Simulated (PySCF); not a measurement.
# One shape, several levels: CH2ClIO (SMILES OC(Cl)I)

Aim: a comparison of 3 runs (HF/3-21G, HF/def2-SVP, CCSD/STO-3G) of CH2ClIO. 

The results are computed with PySCF 2.14.0.

### Step 1. Starting point

The species is CH2ClIO (6 atoms), meant as a singlet with charge 0. SMILES: `OC(Cl)I`. The coordinates come from a PBE0-D4/def2-TZVP relaxation. This is one conformer, not always the lowest.

Bond lengths: O1–C2 1.350 Å, C2–Cl3 1.780 Å, C2–I4 2.183 Å, O1–H5 0.965 Å, C2–H6 1.085 Å. Angles: O1–C2–Cl3 113.0°, O1–C2–I4 112.5°, Cl3–C2–I4 109.3°, O1–C2–H6 109.0°, Cl3–C2–H6 107.7°, I4–C2–H6 105.0°, C2–O1–H5 109.9°.

### Step 2. Energy and gradient at HF/3-21G (run 1)

The input, calc.py:

```python
from pyscf import gto, scf

mol = gto.M(
    atom='''
O      0.414984     2.005377    -0.905935
C     -0.540840    -0.043464     0.274766
Cl     0.954501    -0.676900     3.220471
I     -0.406291    -3.430420    -2.077565
H      2.190004     1.756689    -1.240227
H     -2.533178     0.267774     0.641373
''',
    verbose=3,
    unit='bohr',
    max_memory=1860,
    basis='3-21g',
)

calc0 = scf.RHF(mol)
calc0.conv_tol = 1e-10
calc0.kernel()
if not calc0.converged:
    calc0 = calc0.newton().run(calc0.mo_coeff, calc0.mo_occ)

etot = calc0.e_tot
print(f'total energy: {etot:.8f} hartree')
grad = calc0.nuc_grad_method().kernel()
calc0.analyze()
```

On the command line:

```console
$ OMP_NUM_THREADS=1 python calc.py
```

Log:

```text
converged SCF energy = -7457.82681557144
[... 12 lines left out ...]
MO #2   energy= -180.057450394129  occ= 2
[... 7 lines left out ...]
MO #10  energy= -32.7160322530729  occ= 2
[... 7 lines left out ...]
MO #18  energy= -10.5161746944866  occ= 2
[... 7 lines left out ...]
MO #26  energy= -2.435729146912    occ= 2
[... 7 lines left out ...]
MO #34  energy= -0.847105120176867 occ= 2
[... 7 lines left out ...]
MO #42  energy= -0.382082170311147 occ= 2
[... 7 lines left out ...]
MO #50  energy= 0.567841994170686  occ= 0
[... 7 lines left out ...]
MO #58  energy= 0.992313884661264  occ= 0
[... 7 lines left out ...]
MO #66  energy= 3.31639589786253   occ= 0
[... 7 lines left out ...]
Dipole moment(X, Y, Z, Debye):  0.21824,  0.15131, -0.64938
```

Run time: 2.9 s. Hardware: 1 thread of Arm Neoverse V2, shared host; peak memory 0.14 GiB.

### Step 3. Energy and gradient at HF/def2-SVP (core potential) (run 2)

The input, job.py:

```python
from pyscf import gto, scf

mol = gto.M(
    atom=[
    ('O', (0.219600, 1.061200, -0.479400)),
    ('C', (-0.286200, -0.023000, 0.145400)),
    ('Cl', (0.505100, -0.358200, 1.704200)),
    ('I', (-0.215000, -1.815300, -1.099400)),
    ('H', (1.158900, 0.929600, -0.656300)),
    ('H', (-1.340500, 0.141700, 0.339400)),
],
    max_memory=1860,
    charge=0,
    ecp={'I': 'def2-svp'},
    verbose=4,
    basis='def2-svp',
)

mf = scf.RHF(mol)
mf.conv_tol = 1e-10
mf.kernel()
if not mf.converged:
    mf = mf.newton().run(mf.mo_coeff, mf.mo_occ)

energy = mf.e_tot
print(f'total energy: {energy:.8f} hartree')
grad = mf.nuc_grad_method().kernel()
mf.analyze()
```

On the command line:

```console
$ OMP_NUM_THREADS=1 python job.py
```

Log:

```text
PySCF version 2.14.0

[... 67 lines left out ...]
total energy: -869.78729435 hartree
[... 25 lines left out ...]
MO #5   energy= -8.04572320486853  occ= 2
[... 10 lines left out ...]
MO #16  energy= -2.27518628208118  occ= 2
[... 10 lines left out ...]
MO #27  energy= -0.422177524375565 occ= 2
[... 10 lines left out ...]
MO #38  energy= 0.562873062925131  occ= 0
[... 10 lines left out ...]
MO #49  energy= 0.8788855178704    occ= 0
[... 10 lines left out ...]
MO #60  energy= 1.42291375103201   occ= 0
[... 10 lines left out ...]
MO #71  energy= 2.44203370574824   occ= 0
[... 10 lines left out ...]
MO #82  energy= 56.4480394358331   occ= 0
[... 91 lines left out ...]
Dipole moment(X, Y, Z, Debye):  0.33830,  0.43622, -0.29778
```

Run time: 5.4 s. Hardware: 1 thread of Arm Neoverse V2, shared host; peak memory 0.16 GiB.

### Step 4. A single-point energy at CCSD/STO-3G (run 3)

The input, job.py:

```python
from pyscf import gto, cc

mol = gto.Mole()
mol.atom = [
    ('O', (0.219600, 1.061200, -0.479400)),
    ('C', (-0.286200, -0.023000, 0.145400)),
    ('Cl', (0.505100, -0.358200, 1.704200)),
    ('I', (-0.215000, -1.815300, -1.099400)),
    ('H', (1.158900, 0.929600, -0.656300)),
    ('H', (-1.340500, 0.141700, 0.339400)),
]
mol.max_memory = 1860
mol.verbose = 4
mol.basis = 'sto-3g'
mol.build()

mf = mol.RHF()
mf.conv_tol = 1e-10
mf.kernel()
if not mf.converged:
    mf = mf.newton().run(mf.mo_coeff, mf.mo_occ)

mycc = cc.CCSD(mf, frozen=25)
mycc.kernel()
energy = mycc.e_tot
print('Final energy', energy)
mf.analyze()
```

On the command line:

```console
$ OMP_NUM_THREADS=1 python job.py
```

Log:

```text
PySCF version 2.14.0

[... 73 lines left out ...]
Init t2, MP2 energy = -7417.76944093337  E_corr(MP2) -0.109839744717064
[... 21 lines left out ...]
Two-electron Coulomb Energy =         3435.045784898406055
[... 8 lines left out ...]
MO #6   energy= -103.70965996447   occ= 2
[... 6 lines left out ...]
MO #13  energy= -23.3814106110777  occ= 2
[... 6 lines left out ...]
MO #20  energy= -7.83224280314379  occ= 2
[... 6 lines left out ...]
MO #27  energy= -1.98284785230441  occ= 2
[... 6 lines left out ...]
MO #34  energy= -0.724561704308837 occ= 2
[... 6 lines left out ...]
MO #41  energy= -0.344670041159495 occ= 2
[... 6 lines left out ...]
MO #48  energy= 0.723636070434993  occ= 0
[... 57 lines left out ...]
Dipole moment(X, Y, Z, Debye):  0.08052,  0.84411, -0.89334
```

Wall time 1.1 s (1 thread of Arm Neoverse V2, shared host); peak memory 0.12 GiB.

### Step 5. The series

| run | level | core potential | task | energy (Eh) | dipole moment (D) of the reference | HOMO energy (eV) | LUMO energy (eV) | wall time |
| --- | --- | --- | --- | --- | --- | --- | --- | --- |
| 1 | HF/3-21G | – | gradient | -7457.826816 | 0.70 | -10.20 | 1.94 | 2.9 s |
| 2 | HF/def2-SVP (core potential) | def2-svp | gradient | -869.787294 | 0.63 | -10.15 | 2.11 | 5.4 s |
| 3 | CCSD/STO-3G | – | energy | -7417.795958 | 1.23 | -7.98 | 6.21 | 1.1 s |

### Step 6. What came out

| quantity | value |
| --- | --- |
| run 3: total energy | -7417.79596 Eh |
| run 3: dipole moment (Hartree–Fock density) | 1.23 D |
| run 3: HOMO energy (Hartree–Fock orbitals) | -7.98 eV |
| run 3: LUMO energy (Hartree–Fock orbitals) | 6.21 eV |
| run 3: HOMO–LUMO gap (Hartree–Fock orbitals) | 14.19 eV |
| run 3: correlation energy (25 core orbitals frozen) | -136.4 mEh |
| run 3: T1 diagnostic | 0.007 |

**Reading.** Some runs of one species differ in core potentials or relativity; totals across that change don't compare. In run 3 the basis is minimal, so the values are rough. In runs 1, 3 relativity is left out where basis or elements ask for it. All runs together took 9.4 s, the longest 5.4 s.
